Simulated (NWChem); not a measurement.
Correlation energy of pyrazole (C₃H₄N₂)

SMILES: c1cn[nH]c1
```xyz
9

C     -0.0633    -1.1977     0.0000
C     -1.1265    -0.2672     0.0000
N     -0.6845     0.9825     0.0000
N      0.6388     0.8695     0.0000
C      1.0725    -0.4120     0.0000
H     -0.1154    -2.2836     0.0000
H     -2.1984    -0.4630     0.0000
H      1.2066     1.7069     0.0000
H      2.1312    -0.6629     0.0000
```
Charge 0, spin multiplicity 1.

Everything below was run with NWChem. The geometry was optimised at PBE0/def2-SVP, a minimum by its harmonic frequencies.

Basis set: cc-pVDZ. Each correlation energy counts from its own Hartree-Fock reference.

```tsv
method	correlation energy (mHa)	difference from CCSD(T)
RI-MP2	-726.1	+53.2
MP2	-726.1	+53.2
SCS-MP2	-701.8	+77.4
CR-CCSD[T]	-770.6	+8.7
CR-CCSD(T)	-769.9	+9.4
CCSD	-748.3	+31.0
CCSD+T(CCSD)	-780.2	-0.9
CCSD(T)	-779.2	0.0
```

The values span 78.3 mHa, from CCSD+T(CCSD) (lowest) to SCS-MP2 (highest). 

The correlated methods keep 5 core orbitals frozen. Differences from the coupled-cluster row are differences between methods, not errors against experiment.
